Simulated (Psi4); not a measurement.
# Si2NH6Cl (SMILES N[SiH]([SiH3])Cl) at SVWN5/6-31G(d) (spherical functions)

Aim: the energy change on altering one bond length of Si2NH6Cl at SVWN5/6-31G* (spherical functions), from 2 runs. Input form: a Python script.

Program for the calculation: Psi4 1.11.

### 1 Starting point

The species is Si2NH6Cl (10 atoms), meant as a singlet with charge 0. As SMILES, `N[SiH]([SiH3])Cl`. Geometry: relaxed at PBE0-D4/def2-TZVP. This is one conformer, not always the lowest.

Bond lengths: N1–Si2 1.706 Å, Si2–Si3 2.336 Å, Si2–Cl4 2.083 Å, N1–H5 1.008 Å, N1–H6 1.008 Å, Si2–H7 1.482 Å, Si3–H8 1.486 Å, Si3–H9 1.489 Å, Si3–H10 1.488 Å. Some angles: N1–Si2–Si3 109.4°, N1–Si2–Cl4 114.5°, Si3–Si2–Cl4 106.1°, N1–Si2–H7 107.1°, Si3–Si2–H7 114.7°, Cl4–Si2–H7 105.1°, Si2–N1–H5 120.5°, Si2–N1–H6 120.3°, Si2–Si3–H8 110.2°, Si2–Si3–H9 108.8°.

### 2 Energy and forces at SVWN5/6-31G(d) (spherical functions)

Contents of clh6nsi2.xyz:

```xyz
10
ClH6NSi2
N     -0.500400     1.640400    -0.476600
Si    -0.088700     0.024400    -0.834700
Si     0.678000    -1.030800     1.103600
Cl    -1.669600    -1.135800    -1.538400
H     -1.066800     1.857300     0.327900
H     -0.657600     2.302300    -1.220500
H      0.889100     0.060000    -1.948200
H      0.872200    -2.482600     0.855100
H     -0.336100    -0.853800     2.179500
H      1.962900    -0.432600     1.555400
```

Contents of job.py:

```python
import psi4

psi4.set_memory('2200 MB')
psi4.set_num_threads(1)
psi4.set_output_file('run.log', False)

with open('clh6nsi2.xyz') as f:
    atoms = ''.join(f.readlines()[2:])
m = psi4.geometry('0 1\n' + atoms + 'symmetry c1')

psi4.set_options({
    'basis': '6-31G*',
    'reference': 'rks',
    'puream': True,
    'e_convergence': 1e-09,
    'd_convergence': 1e-08,
    'scf_type': 'pk',
    'dft_radial_points': 99,
    'dft_spherical_points': 590,
})

e, wfn = psi4.gradient("scf", dft_functional={"name": "SVWN5", "x_functionals": {"LDA_X": {}}, "c_functionals": {"LDA_C_VWN": {}}}, molecule=m, return_wfn=True)
psi4.oeprop(wfn, "QUADRUPOLE", "WIBERG_LOWDIN_INDICES", "DIPOLE", title="SCF")
print('gradient / Eh bohr^-1')
print(e.np.round(6))
print(f'energy = {wfn.energy():.10f} Eh')
```

Command:

```sh
$ python job.py
```

run.log, cut to the lines that bear on the results:

```text
[...]
  Running in c1 symmetry.
[...]
  Nuclear repulsion =  274.285791659090762
[...]
  Multiplicity = 1
[...]
  Nalpha       = 29
  Nbeta        = 29
[...]
    Number of basis functions: 80
[...]
   @RKS iter   1: -1092.87619797217394    6.38563e-02   1.09189e-02 ADIIS/DIIS
[...]
   @RKS iter  13: -1093.25347691727166   -1.13687e-12   2.85943e-09 DIIS
[...]
    Orbital Energies [Eh]
    ---------------------
    Doubly Occupied:
       1A   -100.270415     2A    -65.138564     3A    -65.089059
       4A    -13.859856     5A     -9.116014     6A     -6.973677
       7A     -6.967247     8A     -6.966921     9A     -5.048508
      10A     -5.011570    11A     -3.491366    12A     -3.488863
      13A     -3.487916    14A     -3.451694    15A     -3.451594
      16A     -3.451520    17A     -0.788414    18A     -0.736654
      19A     -0.515037    20A     -0.471517    21A     -0.458137
      22A     -0.378951    23A     -0.343272    24A     -0.315653
      25A     -0.312706    26A     -0.303477    27A     -0.277595
      28A     -0.249435    29A     -0.237969
[...]
  @RKS Final Energy: -1093.25347691727166
   => Energetics <=
    Nuclear Repulsion Energy =            274.2857916590907621
    One-Electron Energy =               -2062.8607547210249322
    Two-Electron Energy =                 770.2665633412029820
    DFT Exchange-Correlation Energy =     -74.9450771965405096
    Empirical Dispersion Energy =           0.0000000000000000
    VV10 Nonlocal Energy =                  0.0000000000000000
    Total Energy =                      -1093.2534769172716551
[...]
  -Total Gradient:
     Atom            X                  Y                   Z
    ------   -----------------  -----------------  -----------------
       1       -0.008014885977     0.005812814382    -0.000324482934
       2       -0.000344097729     0.004469313341    -0.006713693453
       3        0.002704445448    -0.004723601059     0.007350434860
       4        0.002846725673     0.002442782974     0.001529689338
       5        0.006795576942    -0.001942181749    -0.011082527867
       6        0.001326723632    -0.008067193868     0.010232551180
       7       -0.003567341314    -0.000699858075     0.003926073322
       8       -0.000602793891     0.004927570186     0.000615404939
       9        0.003183107390    -0.000355433060    -0.003707177245
      10       -0.004324847097    -0.001863295192    -0.001828850148
[...]
 Multipole Moments:
 ------------------------------------------------------------------------------------
     Multipole            Electronic (a.u.)      Nuclear  (a.u.)        Total (a.u.)
 ------------------------------------------------------------------------------------
 L = 1.  Multiply by 2.5417464519 to convert [e a0] to [Debye]
 Dipole X            :         -5.0012650            5.1239089            0.1226439
 Dipole Y            :         -2.4489208            3.3380572            0.8891364
 Dipole Z            :         -4.9718847            5.2462556            0.2743709
 Magnitude           :                                                    0.9385545
 L = 2.  Multiply by 1.3450342976 to convert [e a0^2] to [Debye ang]
 Quadrupole XX       :       -231.6482732          194.9011112          -36.7471620
 Quadrupole XY       :        -11.6025320            8.7796390           -2.8228930
[...]
```

On the terminal:

```text
gradient / Eh bohr^-1
[[-0.008015  0.005813 -0.000324]
 [-0.000344  0.004469 -0.006714]
 [ 0.002704 -0.004724  0.00735 ]
 [ 0.002847  0.002443  0.00153 ]
 [ 0.006796 -0.001942 -0.011083]
 [ 0.001327 -0.008067  0.010233]
 [-0.003567 -0.0007    0.003926]
 [-0.000603  0.004928  0.000615]
 [ 0.003183 -0.000355 -0.003707]
 [-0.004325 -0.001863 -0.001829]]
energy = -1093.2534769173 Eh
```

Run time: 23 s. Hardware: 1 thread of Intel Xeon Platinum 8259CL at 2.50GHz (Skylake/Cascade Lake), shared host; peak memory 0.57 GiB.

### 3 The distorted shape

Contents of clh6nsi2.xyz:

```xyz
10
ClH6NSi2
N     -0.597501     2.366308    -0.352349
Si    -0.185801     0.750308    -0.710449
Si     0.580899    -0.304892     1.227851
Cl    -1.766701    -0.409892    -1.414149
H     -1.163901     2.583208     0.452151
H     -0.754701     3.028208    -1.096249
H      0.791999     0.785908    -1.823949
H      0.872200    -2.482600     0.855100
H     -0.433201    -0.127892     2.303751
H      1.865799     0.293308     1.679651
```

Contents of run.py:

```python
import psi4

psi4.set_memory(2200000000)
psi4.set_num_threads(1)
psi4.core.set_output_file('clh6nsi2.out', False)

with open('clh6nsi2.xyz') as f:
    atoms = ''.join(f.readlines()[2:])
mol = psi4.geometry('0 1\n' + atoms + 'symmetry c1\nno_reorient\nno_com')

options = {'basis': '6-31G*', 'puream': True, 'e_convergence': 1e-09, 'd_convergence': 1e-08, 'scf_type': 'pk', 'dft_radial_points': 99, 'dft_spherical_points': 590}
psi4.set_options(options)

e_tot, wfn = psi4.gradient('scf', dft_functional={"name": "SVWN5", "x_functionals": {"LDA_X": {}}, "c_functionals": {"LDA_C_VWN": {}}}, molecule=mol, return_wfn=True)
psi4.oeprop(wfn, 'DIPOLE', 'LOWDIN_CHARGES', 'WIBERG_LOWDIN_INDICES', title='SCF')
print('gradient / Eh bohr^-1')
print(e_tot.np.round(6))
print(f'energy = {wfn.energy():.10f} Eh')
```

Command:

```sh
$ python run.py
```

clh6nsi2.out, cut to the lines that bear on the results:

```text
[...]
  Running in c1 symmetry.
[...]
  Nuclear repulsion =  271.850120468950706
[...]
  Multiplicity = 1
[...]
  Nalpha       = 29
  Nbeta        = 29
[...]
    Number of basis functions: 80
[...]
   @RKS iter   1: -1092.76356504426553    5.73861e-02   1.12332e-02 ADIIS/DIIS
[...]
   @RKS iter  13: -1093.18702504834573   -1.84173e-11   9.44878e-09 DIIS
[...]
  @RKS Final Energy: -1093.18702504834573
   => Energetics <=
    Nuclear Repulsion Energy =            271.8501204689507063
    One-Electron Energy =               -2057.5631214831300895
    Two-Electron Energy =                 767.3541464108777745
    DFT Exchange-Correlation Energy =     -74.8281704450441651
    Empirical Dispersion Energy =           0.0000000000000000
    VV10 Nonlocal Energy =                  0.0000000000000000
    Total Energy =                      -1093.1870250483457312
[...]
  -Total Gradient:
     Atom            X                  Y                   Z
    ------   -----------------  -----------------  -----------------
       1       -0.007985950548     0.006825106610    -0.002202767282
       2        0.001151035802     0.007732742776    -0.002562140345
       3       -0.004403984014     0.049240041191     0.017833608844
       4        0.001992748012     0.001199397996     0.000726948051
       5        0.007122641271    -0.002163950487    -0.011000470407
       6        0.000743611343    -0.008196535490     0.010510593130
       7       -0.003735103346    -0.000645230423     0.003148114924
       8        0.007493070080    -0.057138033188    -0.010088557521
       9        0.002930558732     0.002403837782    -0.004205819743
      10       -0.005304973742     0.000739171489    -0.002156608037
[...]
 Multipole Moments:
 ------------------------------------------------------------------------------------
     Multipole            Electronic (a.u.)      Nuclear  (a.u.)        Total (a.u.)
 ------------------------------------------------------------------------------------
 L = 1.  Multiply by 2.5417464519 to convert [e a0] to [Debye]
 Dipole X            :         52.0248934          -51.9804263            0.0444671
 Dipole Y            :        -36.4047605           37.6281435            1.2233830
 Dipole Z            :         32.1989152          -31.9229412            0.2759739
 Magnitude           :                                                    1.2549123
[...]
```

The script printed:

```text
gradient / Eh bohr^-1
[[-0.007986  0.006825 -0.002203]
 [ 0.001151  0.007733 -0.002562]
 [-0.004404  0.04924   0.017834]
 [ 0.001993  0.001199  0.000727]
 [ 0.007123 -0.002164 -0.011   ]
 [ 0.000744 -0.008197  0.010511]
 [-0.003735 -0.000645  0.003148]
 [ 0.007493 -0.057138 -0.010089]
 [ 0.002931  0.002404 -0.004206]
 [-0.005305  0.000739 -0.002157]]
energy = -1093.1870250483 Eh
```

Wall time 23 s (1 thread of Intel Xeon Platinum 8259CL at 2.50GHz (Skylake/Cascade Lake), shared host); peak memory 0.57 GiB.

### 4 What came out

Level: SVWN5/6-31G* (spherical functions).

| quantity | value |
| --- | --- |
| first shape: total energy | -1093.25348 Eh |
| first shape: dipole moment | 2.39 D |
| first shape: HOMO energy | -6.48 eV |
| first shape: LUMO energy | -0.78 eV |
| first shape: HOMO–LUMO gap | 5.70 eV |
| first shape: largest force on an atom | 0.676 eV/Å |
| distorted shape: total energy | -1093.18703 Eh |
| distorted shape: dipole moment | 3.19 D |
| distorted shape: HOMO energy | -6.53 eV |
| distorted shape: LUMO energy | -2.46 eV |
| distorted shape: HOMO–LUMO gap | 4.08 eV |
| distorted shape: largest force on an atom | 3.008 eV/Å |
| energy change with the Si3–H8 bond stretched from 1.486 to 2.228 Å | 1.808 eV |

**Reading.** With the Si3–H8 bond stretched from 1.486 to 2.228 Å the energy rises by 1.81 eV (174 kJ/mol). The first shape isn't relaxed at this level, so the change isn't measured from a minimum. The largest force (first shape) is 0.68 eV/Å: the shape isn't a stationary point for this species at this level. With no_com the log's rotational constants are taken about the origin, not the centre of mass, so they aren't the molecule's.
